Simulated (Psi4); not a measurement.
**SnNH4Cl (SMILES [NH2][SnH2][Cl]): B2PLYP/def2-SVP (core potential, density fitting for correlation)**

Aim: the energy change on altering one bond length of SnNH4Cl at B2PLYP/def2-SVP (core potential, density fitting for correlation), from 2 runs. 

The results are computed with Psi4 1.11.

7 further runs of the same task are left out: 4 that didn't finish, 3 set aside as unsound or not needed.

## Step 1: The system as given

SnNH4Cl has 7 atoms, charge 0, and is taken as a singlet. SMILES: `[NH2][SnH2][Cl]`. The coordinates come from a PBE0-D4/def2-TZVP relaxation. This is one conformer, not always the lowest.

Bond lengths: N1–Sn2 2.002 Å, Sn2–Cl3 2.335 Å, N1–H4 1.009 Å, N1–H5 1.009 Å, Sn2–H6 1.700 Å, Sn2–H7 1.700 Å. Angles: N1–Sn2–Cl3 106.6°, N1–Sn2–H6 110.9°, N1–Sn2–H7 110.9°, Cl3–Sn2–H6 105.3°, Cl3–Sn2–H7 105.3°, Sn2–N1–H4 116.4°, Sn2–N1–H5 116.4°, H6–Sn2–H7 117.0°, H4–N1–H5 109.9°.

## Step 2: The energy at B2PLYP/def2-SVP (core potential, density fitting for correlation)

calc.inp reads:

```
memory 2200 MB

molecule system {
  N     -0.972800    -0.020100    -0.835200
  Sn     0.562300     0.041400     0.449100
  Cl     0.846400    -2.133500     1.251000
  H     -1.803500     0.485500    -0.566500
  H     -0.756400     0.165200    -1.803000
  H      0.172800     0.976800     1.814600
  H      2.012400     0.416800    -0.355700
  symmetry c1
  no_reorient
  no_com
}

set basis def2-SVP
set reference rks
set puream true
set e_convergence 1e-09
set d_convergence 1e-08
set scf_type pk
set dft_radial_points 99
set dft_spherical_points 590
set num_frozen_docc 10

energy('b2plyp')
```

Command:

```
$ psi4 calc.inp calc.out -n 1
```

calc.out:

```text
[...]
    !!!  WARNING: ECP capability is in beta. Please check occupations closely.  !!!
[...]
  Running in c1 symmetry.
[...]
  Nuclear repulsion =  186.923705781262044
[...]
  Multiplicity = 1
[...]
  Nalpha       = 25
  Nbeta        = 25
[...]
    Number of basis functions: 78
[...]
   @RKS iter   1:  -730.66798117627491   -1.51362e+00   8.42896e-03 ADIIS/DIIS
[...]
   @RKS iter  11:  -730.86320157647901   -3.06954e-12   4.37919e-09 DIIS
[...]
    Orbital Energies [Eh]
    ---------------------
    Doubly Occupied:
       1A   -102.842978     2A    -14.830743     3A     -9.876092
       4A     -7.521006     5A     -7.516306     6A     -7.516285
       7A     -5.446111     8A     -3.726593     9A     -3.723418
      10A     -3.722885    11A     -1.184532    12A     -1.181052
      13A     -1.177679    14A     -1.173803    15A     -1.173035
      16A     -0.939593    17A     -0.887193    18A     -0.588210
      19A     -0.553936    20A     -0.438817    21A     -0.409270
      22A     -0.402334    23A     -0.351261    24A     -0.346133
      25A     -0.319627
[...]
  @RKS Final Energy:  -730.86320157647901
   => Energetics <=
    Nuclear Repulsion Energy =            186.9237057812620435
    One-Electron Energy =               -1461.2479908012501255
    Two-Electron Energy =                 569.6671425001439957
    DFT Exchange-Correlation Energy =     -26.2060590566348779
    Empirical Dispersion Energy =           0.0000000000000000
    VV10 Nonlocal Energy =                  0.0000000000000000
    Total Energy =                       -730.8632015764790140
[...]
 Multipole Moments:
 ------------------------------------------------------------------------------------
     Multipole            Electronic (a.u.)      Nuclear  (a.u.)        Total (a.u.)
 ------------------------------------------------------------------------------------
 L = 1.  Multiply by 2.5417464519 to convert [e a0] to [Debye]
 Dipole X            :        -37.1733950           36.9915779           -0.1818171
 Dipole Y            :         64.5891912          -63.2209765            1.3682147
 Dipole Z            :        -46.5985821           46.0907981           -0.5077840
 Magnitude           :                                                    1.4706847
[...]
```

Wall time 8.4 s (1 thread of Intel Xeon 6975P-C (Granite Rapids), shared host); peak memory 0.98 GiB.

## Step 3: The distorted shape, same level

calc.dat reads:

```
memory 2200 MB

molecule geom {
  0 1
  N     -1.36735480    -0.32463605    -1.73064142
  Sn     1.53356377    -0.20841789     0.69633384
  Cl     2.07043496    -4.31838324     2.21170522
  H     -3.40812107     0.91746203    -1.07052985
  H     -0.95841807     0.02553020    -3.55951836
  H      0.79751545     1.55923192     3.27675486
  H      4.27385563     0.50098529    -0.82451774
  units au
  symmetry c1
}

set {
  basis                def2-SVP
  puream               true
  e_convergence        1e-09
  d_convergence        1e-08
  scf_type             pk
  dft_radial_points    99
  dft_spherical_points 590
  num_frozen_docc      10
}

e, wfn = energy("b2plyp", return_wfn=True)
print_variables()
```

Command:

```
$ psi4 -i calc.dat -o calc.out -n 1
```

calc.out:

```text
[...]
    !!!  WARNING: ECP capability is in beta. Please check occupations closely.  !!!
[...]
  Running in c1 symmetry.
[...]
  Nuclear repulsion =  185.551511936153190
[...]
  Multiplicity = 1
[...]
  Nalpha       = 25
  Nbeta        = 25
[...]
    Number of basis functions: 78
[...]
   @RKS iter   1:  -730.60367025672588   -1.62895e+00   8.58659e-03 ADIIS/DIIS
[...]
   @RKS iter  11:  -730.81845649285765   -1.04592e-11   7.10043e-09 DIIS
[...]
    Orbital Energies [Eh]
    ---------------------
    Doubly Occupied:
       1A   -102.843357     2A    -14.852047     3A     -9.876460
       4A     -7.521374     5A     -7.516683     6A     -7.516641
       7A     -5.446004     8A     -3.726430     9A     -3.723446
      10A     -3.722704    11A     -1.184386    12A     -1.180770
      13A     -1.177573    14A     -1.173810    15A     -1.172840
      16A     -0.910073    17A     -0.884831    18A     -0.585478
      19A     -0.507380    20A     -0.429279    21A     -0.406595
      22A     -0.401432    23A     -0.351208    24A     -0.346116
      25A     -0.316785
[...]
  @RKS Final Energy:  -730.81845649285765
   => Energetics <=
    Nuclear Repulsion Energy =            185.5515119361531902
    One-Electron Energy =               -1458.5971275199051433
    Two-Electron Energy =                 568.3859435712952290
    DFT Exchange-Correlation Energy =     -26.1587844804009499
    Empirical Dispersion Energy =           0.0000000000000000
    VV10 Nonlocal Energy =                  0.0000000000000000
    Total Energy =                       -730.8184564928576492
[...]
 Multipole Moments:
 ------------------------------------------------------------------------------------
     Multipole            Electronic (a.u.)      Nuclear  (a.u.)        Total (a.u.)
 ------------------------------------------------------------------------------------
 L = 1.  Multiply by 2.5417464519 to convert [e a0] to [Debye]
 Dipole X            :          8.5096107           -8.7087946           -0.1991838
 Dipole Y            :         27.3132935          -25.9331485            1.3801450
 Dipole Z            :         -0.2533090           -0.2401860           -0.4934950
 Magnitude           :                                                    1.4791929
[...]
```

Wall time 9 s (1 thread of Intel Xeon 6975P-C (Granite Rapids), shared host); peak memory 0.99 GiB.

## Step 4: Summary of results

At B2PLYP/def2-SVP (core potential, density fitting for correlation), 10 core orbitals frozen:

| quantity | value |
| --- | --- |
| first shape: total energy | -731.00295 Eh |
| first shape: HOMO energy (SCF part's orbitals) | -8.70 eV |
| first shape: LUMO energy (SCF part's orbitals) | 1.20 eV |
| first shape: HOMO–LUMO gap (SCF part's orbitals) | 9.90 eV |
| distorted shape: total energy | -730.96155 Eh |
| distorted shape: HOMO energy (SCF part's orbitals) | -8.62 eV |
| distorted shape: LUMO energy (SCF part's orbitals) | 0.74 eV |
| distorted shape: HOMO–LUMO gap (SCF part's orbitals) | 9.36 eV |
| energy change with the N1–H4 bond stretched from 1.009 to 1.312 Å | 1.127 eV |

In words: With the N1–H4 bond stretched from 1.009 to 1.312 Å the energy rises by 1.13 eV (26 kcal/mol). The first shape isn't relaxed at this level, so the change isn't measured from a minimum.
